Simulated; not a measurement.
# InTeO2: what a guessed cell relaxes into, part 2 of 2

Aim: relax a trial structure of InTeO2 and see where it ends.

DFT PBE, scalar-relativistic, plane waves, PAW. Earlier steps stand in the parts before.

### Step 4. Another rough relaxation

The end of the coarse run is made exact in the group found at a tolerance of 0.06 Å and reduced to its primitive cell.

input.yaml reads:

```yaml
crystal:
  lattice:
    - [4.4128218286, 0.0, 0.0]
    - [0.0, 4.4128218286, 0.0]
    - [0.0, 0.0, 3.0878630185]
  atoms:
    - { symbol: In, position: [0.0, 0.0, 0.0] }
    - { symbol: Te, position: [0.5, 0.5, 0.0] }
    - { symbol: O, position: [0.0, 0.5, 0.5] }
    - { symbol: O, position: [0.5, 0.0, 0.5] }
basis:
  ecutwfc: 420
kpoints:
  mp_grid: { grid: [4, 4, 6] }
hamiltonian:
  xc: pbe
scf:
  occupations: { method: gaussian, width: 0.1 }
  lower_state_search: "off"
output:
  forces: true
  stress: true
  eigenvalues: true
relax:
  adjacent_minimum: "off"
  f_tol: 0.04
  max_steps: 70
  cell: { stress_tol: 0.4 }
```

Launch:

```
$ dft run input.yaml --threads 1 --pin off --max-ram 2560MiB --backend cpu --events-out ev --progress --plain --runs-dir out
```

What it wrote, shortened:

```text
[...]
relax step   5: F+E_penalty+E_count = -13707.72627280 eV  Δ(F+E_penalty+E_count) = -1.266e-3 eV  max|allowed force component| = 4.437e-30 eV/Å  Δτ_max = 0.0000 Å  P = +0.033 GPa  Ω = 59.963 Å³  stress off target by 3.27e-1 GPa  SCF on the basis re-selected at this cell (its energy is not [...]
SCF converged after 6 iterations
Free energy (F): -13707.726273 eV
[...]
E sigma→0 (E₀):  -13707.718321 eV
Entropy (-TS):   -0.015905 eV (-3.976 meV/atom)
Fermi energy:    11.974424 eV
[...]
--- Forces (eV/Å), atoms counted from 1 ---
  atom   1  In    -0.00000000     0.00000000     0.00000000
  atom   2  Te     0.00000000     0.00000000     0.00000000
  atom   3  O      0.00000000     0.00000000     0.00000000
  atom   4  O      0.00000000     0.00000000     0.00000000
[...]
--- Stress (GPa, compression-positive) ---
       -0.113224       0.000000       0.000000
        0.000000      -0.113224       0.000000
        0.000000       0.000000       0.326859
  P = ⅓ Tr σ = 0.0335 GPa (0.335 kbar)
--- Band table (eV; the first three rows and the last of 24) ---
[... band rows left out ...]
[...]
--- Relaxed structure (4 steps of the walk, 4 accepted, 1 SCFs on fresh bases) ---
  F+E_penalty+E_count = -13707.72627280 eV   max|allowed force component| = 4.437e-30 eV/Å   (the final SCF, on the basis selected at the relaxed cell)
  cell:  # Å, volume = 59.9630 Å³
    - [4.333507446013675, 8.677339692548903e-34, 0.0]
    - [8.677339692548903e-34, 4.333507446013675, 0.0]
    - [0.0, 0.0, 3.1930370753391926]
  atoms:
    - { symbol: In, position: [-5.3649245641698086e-36, 3.090026064765133e-37, 0.0] }
    - { symbol: Te, position: [0.5, 0.5, 0.0] }
    - { symbol: O, position: [-3.6813931219874234e-36, 0.5, 0.49999999999999994] }
    - { symbol: O, position: [0.5, 3.09002606476511e-37, 0.49999999999999994] }
```

Run time: 29 s. Hardware: 1 thread of Intel Xeon at 2.50GHz (Skylake/Cascade Lake), shared host; peak memory 0.39 GiB.

### Step 5. Final relaxation

The end of the coarse run is made exact in the group found at a tolerance of 0.06 Å and reduced to its primitive cell.

input.yaml reads:

```yaml
crystal:
  lattice:
    - [4.333507446, 0.0, 0.0]
    - [0.0, 4.333507446, 0.0]
    - [0.0, 0.0, 3.1930370753]
  atoms:
    - { symbol: In, position: [0.0, 0.0, 0.0] }
    - { symbol: Te, position: [0.5, 0.5, 0.0] }
    - { symbol: O, position: [0.0, 0.5, 0.5] }
    - { symbol: O, position: [0.5, 0.0, 0.5] }
basis:
  ecutwfc: 420
kpoints:
  mp_grid: { grid: [10, 10, 14] }
hamiltonian:
  xc: pbe
scf:
  occupations: { method: gaussian, width: 0.1 }
output:
  forces: true
  stress: true
  eigenvalues: true
relax:
  adjacent_minimum: "off"
  f_tol: 0.01
  max_steps: 80
  cell: { stress_tol: 0.05 }
```

Launch:

```
$ dft run input.yaml --threads 1 --pin off --max-ram 2560MiB --backend cpu --events-out ev --progress --plain --runs-dir out
```

What it wrote, shortened:

```text
Warning: RAYON_NUM_THREADS=1 ignored (pool sized by the plan → 1); use --threads N
[...]
[... 5 set-up lines as earlier in the session ...]
[...]
Crystal: 4 atoms, lattice volume = 59.963 Å³
Basis set: ecut = 420 eV, 1179 PW (Γ), exchange–correlation on 60×60×48 points (8 copies of the dense FFT grid, shifted against one another)
Bands: 25, of which v1, the nominal top of the filled ones, is band 21 counted from 1 (20 counted from 0)
[... 1 set-up line as earlier in the session ...]
Space group: P4/mmm (ITA 123), of the structure as read, at distance tolerance 3.9e-5 Å
k-points: 168 of 1400
[...]
  atom   2  Te     0.00000000     0.00000000     0.00000000
  atom   3  O      0.00000000     0.00000000     0.00000000
  atom   4  O      0.00000000    -0.00000000     0.00000000
[...]
--- Stress (GPa, compression-positive) ---
       -0.002076       0.000000       0.000000
        0.000000      -0.002076       0.000000
        0.000000       0.000000      -0.024121
  P = ⅓ Tr σ = -0.0094 GPa (-0.094 kbar)
--- Band table (eV; the first three rows and the last of 168) ---
[... band rows left out ...]
[...]
--- Relaxed structure (2 steps of the walk, 2 accepted, 1 SCFs on fresh bases) ---
  F+E_penalty+E_count = -13707.71235619 eV   max|allowed force component| = 1.420e-29 eV/Å   (the final SCF, on the basis selected at the relaxed cell)
  cell:  # Å, volume = 59.9519 Å³
    - [4.349759594292896, 0.0, 0.0]
    - [0.0, 4.349759594292896, 0.0]
    - [0.0, 0.0, 3.1686392457173453]
  atoms:
    - { symbol: In, position: [-2.4738640957902864e-36, 0.0, 0.0] }
    - { symbol: Te, position: [0.5, 0.5, 0.0] }
    - { symbol: O, position: [3.0380787141284213e-37, 0.5, 0.5] }
    - { symbol: O, position: [0.5, 0.0, 0.5] }
```

It took 1.7 min on 1 thread of Intel Xeon at 2.50GHz (Skylake/Cascade Lake), shared host; peak memory 0.53 GiB.

Step by step:

```
step  energy from step 1 (eV/cell)  largest force component (eV/Å)  pressure (GPa)  volume (Å³)
   1                        0.0000                          0.0000            0.00        59.96
   2                       -0.0009                          0.0000           -0.01        59.95
   3                       -0.0010                          0.0000           -0.01        59.95
```

Step 1 is the start. Step 3 repeats the geometry before it on a plane-wave basis chosen anew for that cell, so its energy need not be comparable with the rows above.

|  | before | after | change |
| --- | --- | --- | --- |
| a (Å) | 4.334 | 4.350 | +0.4 % |
| b (Å) | 4.334 | 4.350 | +0.4 % |
| c (Å) | 3.193 | 3.169 | -0.8 % |
| volume (Å³/atom) | 14.99 | 14.99 | 0.0 % |
| shortest distance (Å) | 2.691 | 2.691 | 0.0 % |
| space group (0.01 Å) | P4/mmm | P4/mmm | same |

Forces and stress were held to the start's 16 operations: a distortion of lower symmetry was not tested.

### Step 6. Changed: xc revpbe, lower_state_search standard, ecutwfc left out

Edit input.yaml of step 5 so:

```diff
@@ -10,4 +10,2 @@
     - { symbol: O, position: [0.5, 0.0, 0.5] }
-basis:
-  ecutwfc: 420
 kpoints:
@@ -15,9 +13,10 @@
 hamiltonian:
-  xc: pbe
+  xc: revpbe
 scf:
   occupations: { method: gaussian, width: 0.1 }
+  lower_state_search: standard
 output:
   forces: true
+  eigenvalues: true
   stress: true
-  eigenvalues: true
 relax:
```

Launch:

```
$ dft run input.yaml --threads 1 --pin off --max-ram 2560MiB --backend cpu --events-out ev --progress --plain --runs-dir out
```

What it wrote, shortened:

```text
Warning: RAYON_NUM_THREADS=1 ignored (pool sized by the plan → 1); use --threads N
[...]
[... 4 set-up lines as earlier in the session ...]
Functional definition: revPBE
[...]
Crystal: 4 atoms, lattice volume = 59.963 Å³
Basis set: ecut = 420 eV, 1179 PW (Γ), exchange–correlation on 60×60×48 points (8 copies of the dense FFT grid, shifted against one another)
Bands: 25, of which v1, the nominal top of the filled ones, is band 21 counted from 1 (20 counted from 0)
[... 2 set-up lines as earlier in the session ...]
k-points: 168 of 1400
[...]
  atom   4  O      0.00000000     0.00000000     0.00000000
[...]
--- Stress (GPa, compression-positive) ---
        0.009161       0.000000       0.000000
        0.000000       0.009161       0.000000
        0.000000       0.000000      -0.000954
  P = ⅓ Tr σ = 0.0058 GPa (0.058 kbar)
--- Band table (eV; the first three rows and the last of 168) ---
[... band rows left out ...]
[...]
--- Relaxed structure (5 steps of the walk, 4 accepted, 2 SCFs on fresh bases) ---
  F+E_penalty+E_count = -13722.42134400 eV   max|allowed force component| = 5.917e-30 eV/Å   (the final SCF, on the basis selected at the relaxed cell)
  cell:  # Å, volume = 61.2272 Å³
    - [4.376766539999219, -2.13231983896656e-34, 0.0]
    - [-2.13231983896656e-34, 4.376766539999219, 0.0]
    - [0.0, 0.0, 3.1962292273779798]
  atoms:
    - { symbol: In, position: [1.3020337346264664e-37, 2.0344277103538536e-38, 0.0] }
    - { symbol: Te, position: [0.5, 0.5, 0.0] }
    - { symbol: O, position: [1.1718303611638214e-36, 0.5, 0.49999999999999994] }
    - { symbol: O, position: [0.5, 1.4919136542592675e-38, 0.49999999999999994] }
```

Wall time 4 min (1 thread of Intel Xeon at 2.50GHz (Skylake/Cascade Lake), shared host); peak memory 0.53 GiB.

```
    run     ending   energy change  pressure (GPa)  gap (eV)  force (eV/Å)  cycles     time
 step 5  converged               -             0.0      0.00          0.00       -  1.7 min
variant  converged  not comparable             0.0      0.00          0.00       -    4 min
```

Total energies don't compare across a change of functional; the final volume goes from 59.95 to 61.23 Å³. The search for lower states changed too. Cost: 4 min against 1.7 min.

### Step 7. Summary of results

What follows sums up all 2 parts. Changes of volume or cell count from the first structure of part 1.

| quantity | value |
| --- | --- |
| symmetry at the end (tolerance 0.05 Å) | space group P4/mmm (No. 123) |
| conventional cell | a = 4.350 Å, b = 4.350 Å, c = 3.169 Å, α = 90.00°, β = 90.00°, γ = 90.00° |
| volume | 14.99 Å³/atom |
| energy over the elements (uncorrected; H, N, O, F and Cl as molecules) | +0.01 eV/atom |
| gap on the mesh | none (metal) |

**Reading.** The space group P4/mmm (No. 123) is kept, and the volume per atom shrinks by 19.8 % from the first guess. The formation energy of this structure is too near zero to say whether it is bound against the elements. No finished test with a distortion of lower symmetry is shown, so the end may be a saddle point. Spin-orbit coupling is left out for Te. The final runs have no spin polarisation, so a magnetic state may lie lower.
